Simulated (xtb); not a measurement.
# One shape, several levels: doublet CH4BInO+

Wanted: a comparison of 3 runs (GFN2-xTB, GFN0-xTB, GFN1-xTB) of doublet CH4BInO+. 

The calculation is run with xtb 6.7.1.

16 further runs of the same task are left out: 16 set aside as unsound or not needed.

### 1 The system as given

The species is CH4BInO+ (8 atoms), meant as a doublet with charge +1. As SMILES of the parent species, `B1[CH2][InH][O]1`. The shape comes from GFN2-xTB, which is rough for such elements, and wasn't checked as a minimum. That shape belongs to the parent species and isn't relaxed for this state.

Bond lengths: B1–C2 1.614 Å, C2–In3 2.289 Å, B1–O4 1.303 Å, In3–O4 2.167 Å, B1–H5 1.177 Å, C2–H6 1.090 Å, C2–H7 1.090 Å, In3–H8 1.829 Å. Some angles: B1–C2–In3 81.5°, C2–B1–O4 116.9°, C2–In3–O4 67.9°, B1–O4–In3 93.7°, B1–C2–H6 119.1°, B1–C2–H7 118.8°, In3–C2–H6 111.8°, In3–C2–H7 111.5°, C2–B1–H5 120.2°, O4–B1–H5 122.9°.

### 2 Energy and forces at GFN2-xTB (run 1)

The input, xtb.inp:

```
$chrg 1
$spin 1
$end
```

The input, start.xyz:

```xyz
8

B     -0.72712000     0.55396000    -0.71304000
C      0.60788000     0.80608000     0.15904000
In     0.27927000    -1.40013000     0.67471000
O     -1.23674000    -0.64521000    -0.67777000
H     -1.19800000     1.43014000    -1.34262000
H      0.55115000     1.44095000     1.04374000
H      1.55419000     0.95783000    -0.36105000
H      0.16937000    -3.14362000     1.21698000
```

Command:

```bash
xtb start.xyz --grad --gfn 2 --input xtb.inp --json | tee run.log
```

Standard output:

```text
* xtb version 6.7.1
[...]
          :  # basis functions                  26          :
[...]
          :  # electrons                        19          :
[...]
          :  Hamiltonian                  GFN2-xTB          :
[...]
          :  net charge                          1          :
          :  unpaired electrons                  1          :
[...]
   *** convergence criteria satisfied after 16 iterations ***
[...]
         ::                     SUMMARY                     ::
         :::::::::::::::::::::::::::::::::::::::::::::::::::::
         :: total energy             -10.207768180101 Eh    ::
         :: gradient norm              0.062140907655 Eh/a0 ::
         :: HOMO-LUMO gap              2.495778950795 eV    ::
         ::.................................................::
         :: SCC energy               -10.287283778314 Eh    ::
         :: -> isotropic ES            0.138819298831 Eh    ::
         :: -> anisotropic ES         -0.012876966553 Eh    ::
         :: -> anisotropic XC          0.003089527220 Eh    ::
         :: -> dispersion             -0.002919505884 Eh    ::
         :: repulsion energy           0.079515598214 Eh    ::
         :: add. restraining           0.000000000000 Eh    ::
         :: total charge               1.000000000000 e     ::
         :::::::::::::::::::::::::::::::::::::::::::::::::::::
[...]
        10        1.0101           -0.5924601             -16.1217 (HOMO)
        11                         -0.5007419             -13.6259 (LUMO)
[...]
     #   Z          covCN         q      C6AA      α(0)
     1   5 B        3.277     0.334    16.405     6.755
     2   6 C        3.570    -0.139    24.080     7.140
     3  49 In       3.060     0.478   261.821    30.530
     4   8 O        1.502    -0.324    19.556     5.963
     5   1 H        0.937     0.143     1.438     1.875
     6   1 H        0.925     0.163     1.309     1.789
     7   1 H        0.925     0.163     1.306     1.787
     8   1 H        0.860     0.182     1.204     1.719
[...]
molecular dipole:
                 x           y           z       tot (Debye)
 q only:        0.774      -0.684       0.797
   full:        0.820      -0.699       0.829       3.455
molecular quadrupole (traceless):
[...]
          | TOTAL ENERGY              -10.207768180101 Eh   |
          | GRADIENT NORM               0.062140907655 Eh/α |
          | HOMO-LUMO GAP               2.495778950795 eV   |
           -------------------------------------------------
[...]
```

Standard error:

```text
normal termination of xtb
```

Run time: 0.063 s. Hardware: 1 thread of Intel Xeon Platinum 8175M at 2.50GHz (Skylake/Cascade Lake), shared host.

### 3 Energy and gradient at GFN0-xTB (run 2)

The input, struc.xyz:

```xyz
8
CH4BInO
B     -0.72712000     0.55396000    -0.71304000
C      0.60788000     0.80608000     0.15904000
In     0.27927000    -1.40013000     0.67471000
O     -1.23674000    -0.64521000    -0.67777000
H     -1.19800000     1.43014000    -1.34262000
H      0.55115000     1.44095000     1.04374000
H      1.55419000     0.95783000    -0.36105000
H      0.16937000    -3.14362000     1.21698000
```

Command:

```bash
xtb struc.xyz -c 1 --uhf 1 --grad --gfn0 --json > run.log 2> xtb.err
```

Standard output:

```text
* xtb version 6.7.1
[...]
[WARNING] Please study the warnings concerning your input carefully
-1- prog_main_parseArguments: The use of '--gfn0' is discouraged, please use '--gfn 0' next time
########################################################################
[...]
          :  # basis functions                  30          :
[...]
          :  # electrons                        19          :
[...]
 Zeroth order Hamiltonian       ...        0 min,  0.000 sec (  9.484%)
[...]
         ::                     SUMMARY                     ::
         :::::::::::::::::::::::::::::::::::::::::::::::::::::
         :: total energy              -8.415240215739 Eh    ::
         :: gradient norm              0.046884657657 Eh/a0 ::
         :: HOMO-LUMO gap              2.285147123322 eV    ::
         ::.................................................::
         :: H0 energy                 -9.813490051905 Eh    ::
         :: repulsion energy           0.090747999344 Eh    ::
         :: electrostat energy         1.327181286569 Eh    ::
         :: -> Gsolv                   0.000000000000 Eh    ::
         ::    -> Gsasa                0.000000000000 Eh    ::
         ::    -> Gshift               0.000000000000 Eh    ::
         :: dispersion energy         -0.001259912801 Eh    ::
         :: short-range corr.         -0.018419536946 Eh    ::
         :: add. restraining           0.000000000000 Eh    ::
         :: total charge               1.000000000000 e     ::
         :::::::::::::::::::::::::::::::::::::::::::::::::::::
[...]
        10        1.0006           -0.4136406             -11.2557 (HOMO)
        11                         -0.3296630              -8.9706 (LUMO)
[...]
     #   Z          covCN         q      C6AA      α(0)
     1   5 B        3.277    -0.016    36.958     9.894
     2   6 C        3.570    -0.195    28.067     7.779
     3  49 In       3.060     0.460   272.266    31.017
     4   8 O        1.502    -0.114    16.049     5.412
     5   1 H        0.937     0.262     0.831     1.425
     6   1 H        0.925     0.225     0.980     1.548
     7   1 H        0.925     0.225     0.980     1.548
     8   1 H        0.860     0.154     1.375     1.837
[...]
          | TOTAL ENERGY               -8.415240215739 Eh   |
          | GRADIENT NORM               0.046884657657 Eh/α |
          | HOMO-LUMO GAP               2.285147123322 eV   |
           -------------------------------------------------
[...]
```

Standard error:

```text
normal termination of xtb
```

It took 0.068 s on 1 thread of Intel Xeon Platinum 8175M at 2.50GHz (Skylake/Cascade Lake), shared host.

### 4 Energy and gradient at GFN1-xTB (run 3)

The input, xcontrol:

```
$chrg 1
$spin 1
$end
```

The input, struc.tmol:

```
$coord
     -1.374057659738      1.046832683998     -1.347450315903  b
      1.148726716638      1.523270434538      0.300542042860  c
      0.527743814824     -2.645862238872      1.275017113546  in
     -2.337099887370     -1.219270192870     -1.280799675488  o
     -2.263891897302      2.702572919872     -2.537184089445  h
      1.041522553587      2.723000859280      1.972382745317  h
      2.936993445632      1.810036373950     -0.682285617296  h
      0.320062913728     -5.940580839896      2.299758899147  h
$end
```

Command:

```bash
xtb struc.tmol --gfn 1 --grad --json -I xcontrol > xtb.out 2> xtb.err
```

Standard output:

```text
* xtb version 6.7.1
[...]
          :  # basis functions                  30          :
[...]
          :  # electrons                        19          :
[...]
          :  Hamiltonian                  GFN1-xTB          :
[...]
          :  net charge                          1          :
          :  unpaired electrons                  1          :
[...]
   *** convergence criteria satisfied after 14 iterations ***
[...]
         ::                     SUMMARY                     ::
         :::::::::::::::::::::::::::::::::::::::::::::::::::::
         :: total energy             -11.397535874573 Eh    ::
         :: gradient norm              0.049752864627 Eh/a0 ::
         :: HOMO-LUMO gap              4.020006232545 eV    ::
         ::.................................................::
         :: SCC energy               -11.491092514375 Eh    ::
         :: -> electrostatic           0.131456917241 Eh    ::
         :: repulsion energy           0.095575724017 Eh    ::
         :: dispersion energy         -0.002019084214 Eh    ::
         :: halogen bond corr.         0.000000000000 Eh    ::
         :: add. restraining           0.000000000000 Eh    ::
         :: total charge               1.000000000000 e     ::
         :::::::::::::::::::::::::::::::::::::::::::::::::::::
[...]
        10        1.0049           -0.5977374             -16.2653 (HOMO)
        11                         -0.4500049             -12.2453 (LUMO)
[...]
     #   Z sym  total        # sym  WBO       # sym  WBO       # sym  WBO
 ---------------------------------------------------------------------------
     1   5 b    3.265 --     4 o    1.531     2 c    0.819     5 h    0.757
     2   6 c    3.831 --     6 h    0.962     7 h    0.961     1 b    0.819
                             3 in   0.591     8 h    0.226     4 o    0.171
                             5 h    0.102
     3  49 in   1.835 --     8 h    0.597     2 c    0.591     4 o    0.497
     4   8 o    2.270 --     1 b    1.531     3 in   0.497     2 c    0.171
     5   1 h    0.914 --     1 b    0.757     2 c    0.102
     6   1 h    0.996 --     2 c    0.962
     7   1 h    0.996 --     2 c    0.961
     8   1 h    0.906 --     3 in   0.597     2 c    0.226
 ---------------------------------------------------------------------------
[...]
          | TOTAL ENERGY              -11.397535874573 Eh   |
          | GRADIENT NORM               0.049752864627 Eh/α |
          | HOMO-LUMO GAP               4.020006232545 eV   |
           -------------------------------------------------
[...]
```

Standard error:

```text
normal termination of xtb
```

Run time: 0.064 s. Hardware: 1 thread of Intel Xeon Platinum 8175M at 2.50GHz (Skylake/Cascade Lake), shared host.

### 5 Overview of the runs

```tsv
run	level	energy (Eh)	HOMO energy (eV)	LUMO energy (eV)	dispersion energy (kJ/mol)	wall time
1	GFN2-xTB	-10.207768	-16.12	-13.63	-7.67	0.063 s
2	GFN0-xTB	-8.415240	-11.26	-8.97	-3.31	0.068 s
3	GFN1-xTB	-11.397536	-16.27	-12.25	-5.30	0.064 s
```

### 6 What came out

| quantity | value |
| --- | --- |
| run 3: total energy | -11.39754 Eh |
| run 3: HOMO energy (partly filled) | -16.27 eV |
| run 3: LUMO energy | -12.25 eV |
| run 3: dispersion energy | -5.30 kJ/mol |
| run 3: largest force on an atom | 1.587 eV/Å |

Force-field and semi-empirical energies have zeros of their own, so their totals don't compare. All runs together took 0.2 s, the longest 0.068 s.
